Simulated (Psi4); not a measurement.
# SiF3 (trifluorosilyl) at UHF/aug-cc-pVDZ

Aim: the vertical electron affinity of SiF3 (trifluorosilyl) at UHF/aug-cc-pVDZ, from 2 runs. 

The results are computed with Psi4 1.11.

2 further runs of the same task are left out: 2 set aside as unsound or not needed.

## 1. The structure to begin with

SiF3: 4 atoms, total charge 0, spin state doublet. SMILES: `F[Si](F)F`. Geometry: relaxed at PBE0-D4/def2-TZVP.

Bond lengths: F1–Si2 1.581 Å, Si2–F3 1.581 Å, Si2–F4 1.581 Å. Angles: F1–Si2–F3 107.9°, F1–Si2–F4 107.9°, F3–Si2–F4 107.9°.

## 2. Energy and gradient at UHF/aug-cc-pVDZ

File calc.inp:

```
memory 1600 mb

molecule m {
  0 2
  F      1.48315155    -0.95816673     2.17639758
  Si    -0.53432006     0.40262505     0.44272504
  F     -1.87887910    -1.68610813    -1.21762613
  F      0.93004761     2.24164982    -1.40149648
  units bohr
  symmetry c1
  no_reorient
  no_com
}

set {
  basis         aug-cc-pVDZ
  reference     uhf
  puream        true
  e_convergence 1e-09
  d_convergence 1e-08
  scf_type      pk
  maxiter       100
}

gradient("hf")
```

Started as:

```sh
$ psi4 -n 1 calc.inp calc.out
```

calc.out:

```text
[...]
  Running in c1 symmetry.
[...]
  Nuclear repulsion =  176.798451345898798
[...]
  Multiplicity = 2
[...]
  Nalpha       = 21
  Nbeta        = 20
[...]
    Number of basis functions: 96
[...]
   @UHF iter   1:  -587.33300928747917   -8.82706e-01   5.26789e-03 ADIIS/DIIS
[...]
   @UHF iter  12:  -587.42916546814138   -2.61480e-12   6.85533e-09 DIIS
[...]
   @S^2 Observed:                7.518771141E-01
[...]
    Orbital Energies [Eh]
    ---------------------
    Alpha Occupied:
       1A    -68.953404     2A    -26.340297     3A    -26.340276
       4A    -26.340267     5A     -6.285692     6A     -4.395185
       7A     -4.389972     8A     -4.389972     9A     -1.659389
      10A     -1.630701    11A     -1.630676    12A     -0.848460
      13A     -0.765025    14A     -0.765003    15A     -0.738347
      16A     -0.709070    17A     -0.709058    18A     -0.680422
      19A     -0.680403    20A     -0.664306    21A     -0.429466
    Alpha Virtual:
      22A      0.054795    23A      0.054801    24A      0.056901
      25A      0.072395    26A      0.167329    27A      0.167359
[...]
  @UHF Final Energy:  -587.42916546814138
   => Energetics <=
    Nuclear Repulsion Energy =            176.7984513458987976
    One-Electron Energy =               -1170.4016053089935667
    Two-Electron Energy =                 406.1739884949533348
    Total Energy =                       -587.4291654681414911
  UHF NO Occupations:
  HONO-2 :   19  A 1.9998649
  HONO-1 :   20  A 1.9994152
[...]
 Multipole Moments:
 ------------------------------------------------------------------------------------
     Multipole            Electronic (a.u.)      Nuclear  (a.u.)        Total (a.u.)
 ------------------------------------------------------------------------------------
 L = 1.  Multiply by 2.5417464519 to convert [e a0] to [Debye]
 Dipole X            :          2.2781401           -2.6716003           -0.3934602
 Dipole Y            :         -1.7168543            2.0131253            0.2962710
 Dipole Z            :         -1.8877666            2.2136253            0.3258587
 Magnitude           :                                                    0.5905687
[...]
  -Total Gradient:
     Atom            X                  Y                   Z
    ------   -----------------  -----------------  -----------------
       1       -0.009212796403     0.006309587049    -0.006358182453
       2        0.011559390984    -0.008744774892    -0.009605229003
       3        0.004593021916     0.009296949319     0.007600291699
       4       -0.006939616498    -0.006861761477     0.008363119758
[...]
```

Wall time 23 s (1 thread of Intel Xeon at 2.70GHz, shared host); peak memory 0.46 GiB.

## 3. The singlet anion

File f3si.json:

```json
{
  "schema_name": "qcschema_input",
  "schema_version": 1,
  "molecule": {
    "schema_name": "qcschema_molecule",
    "schema_version": 2,
    "symbols": ["F", "Si", "F", "F"],
    "geometry": [1.48315155, -0.95816673, 2.17639758, -0.53432006, 0.40262505, 0.44272504, -1.8788791, -1.68610813, -1.21762613, 0.93004761, 2.24164982, -1.40149648],
    "molecular_charge": -1,
    "molecular_multiplicity": 1,
    "fix_symmetry": "c1"
  },
  "driver": "gradient",
  "model": {
    "method": "hf",
    "basis": "aug-cc-pVDZ"
  },
  "keywords": {
    "puream": true,
    "e_convergence": 1e-09,
    "d_convergence": 1e-08,
    "scf_type": "pk",
    "scf_properties": ["MAYER_INDICES", "QUADRUPOLE", "DIPOLE"]
  }
}
```

Started as:

```sh
$ psi4 --qcschema f3si.json -n 1 --memory 1600MB
```

stdout:

```text
[...]
  Running in c1 symmetry.
[...]
  Nuclear repulsion =  176.798451345898798
[...]
  Multiplicity = 1
[...]
  Nalpha       = 21
  Nbeta        = 21
[...]
    Number of basis functions: 96
[...]
   @RHF iter   1:  -587.34343271045680   -8.93129e-01   5.48249e-03 ADIIS/DIIS
[...]
   @RHF iter  11:  -587.44747909849275   -2.38742e-12   5.18609e-09 DIIS
[...]
    Orbital Energies [Eh]
    ---------------------
    Doubly Occupied:
       1A    -68.649335     2A    -26.106586     3A    -26.106574
       4A    -26.106565     5A     -5.984633     6A     -4.091082
       7A     -4.091081     8A     -4.086847     9A     -1.426836
      10A     -1.399491    11A     -1.399473    12A     -0.609538
      13A     -0.534027    14A     -0.534009    15A     -0.501843
      16A     -0.481165    17A     -0.481153    18A     -0.453667
      19A     -0.453651    20A     -0.439491    21A     -0.061072
[...]
  @RHF Final Energy:  -587.44747909849275
   => Energetics <=
    Nuclear Repulsion Energy =            176.7984513458987976
    One-Electron Energy =               -1180.4956257241442472
    Two-Electron Energy =                 416.2496952797526433
    Total Energy =                       -587.4474790984927495
[...]
 Multipole Moments:
 ------------------------------------------------------------------------------------
     Multipole            Electronic (a.u.)      Nuclear  (a.u.)        Total (a.u.)
 ------------------------------------------------------------------------------------
 L = 1.  Multiply by 2.5417464519 to convert [e a0] to [Debye]
 Dipole X            :          1.3589763           -0.3567990            1.0021773
 Dipole Y            :         -1.0244238            0.2688580           -0.7555658
 Dipole Z            :         -1.1263014            0.2956353           -0.8306661
 Magnitude           :                                                    1.5050732
 L = 2.  Multiply by 1.3450342976 to convert [e a0^2] to [Debye ang]
 Quadrupole XX       :        -91.3908364           63.1802156          -28.2106208
 Quadrupole XY       :        -30.7355182           31.6025598            0.8670415
[...]
  -Total Gradient:
     Atom            X                  Y                   Z
    ------   -----------------  -----------------  -----------------
       1       -0.053105960360     0.037564467999    -0.008852248978
       2        0.098549906433    -0.074310863795    -0.081694886376
       3       -0.000925035907     0.048868684217     0.043847660586
       4       -0.044518910168    -0.012122288421     0.046699474770
[...]
```

The result, in JSON:

```text
{
 "driver": "gradient",
 "model": {
  "method": "hf",
  "basis": "aug-cc-pVDZ"
 },
 "success": true,
 "return_result": [-0.053105960359581345, 0.03756446799893376, -0.008852248977665206, 0.0985499064332179, -0.0743108637945625, -0.08169488637587313, -0.0009250359067297098, 0.04886868421713736, 0.04384766058550371, -0.044518910167695214, -0.012122288421312188, 0.04669947477021226],
 "properties": {
  "calcinfo_nbasis": 96,
  "calcinfo_nmo": 96,
  "calcinfo_nalpha": 21,
  "calcinfo_nbeta": 21,
  "calcinfo_natom": 4,
  "nuclear_repulsion_energy": 176.7984513458988,
  "return_energy": -587.4474790984927,
  "return_gradient": [-0.053105960359581345, 0.03756446799893376, -0.008852248977665206, 0.0985499064332179, -0.0743108637945625, -0.08169488637587313, -0.0009250359067297098, 0.04886868421713736, 0.04384766058550371, -0.044518910167695214, -0.012122288421312188, 0.04669947477021226],
  "scf_one_electron_energy": -1180.4956257241442,
  "scf_two_electron_energy": 416.24969527975264,
  "scf_dipole_moment": [1.0021773027112164, -0.7555658101646339, -0.8306660932386256],
  "scf_total_energy": -587.4474790984927,
  "scf_total_gradient": [-0.053105960359581345, 0.03756446799893376, -0.008852248977665206, 0.0985499064332179, -0.0743108637945625, -0.08169488637587313, -0.0009250359067297098, 0.04886868421713736, 0.04384766058550371, -0.044518910167695214, -0.012122288421312188, 0.04669947477021226],
  "scf_iterations": 11
 }
}
```

Wall time 19 s (1 thread of Intel Xeon at 2.70GHz, shared host); peak memory 0.45 GiB.

## 4. Summary of results

At UHF/aug-cc-pVDZ:

| quantity | value |
| --- | --- |
| doublet SiF3: total energy | -587.42917 Eh |
| doublet SiF3: dipole moment | 1.50 D |
| doublet SiF3: HOMO energy (highest over α and β) | -11.69 eV |
| doublet SiF3: LUMO energy (lowest over α and β) | 0.07 eV |
| doublet SiF3: ⟨S²⟩ | 0.752 |
| doublet SiF3: largest force on an atom | 0.894 eV/Å |
| singlet anion: total energy | -587.44748 Eh |
| singlet anion: HOMO energy | -1.66 eV |
| singlet anion: LUMO energy | 5.09 eV |
| singlet anion: HOMO–LUMO gap (to an unbound level, set by the basis) | 6.75 eV |
| singlet anion: largest force on an atom | 7.611 eV/Å |
| vertical electron affinity (to the singlet anion) | 0.498 eV |

What this shows: At fixed nuclei the extra electron is bound by 0.50 eV (11.5 kcal/mol). The largest force (doublet SiF3) is 0.89 eV/Å: the shape isn't a stationary point for this species at this level.
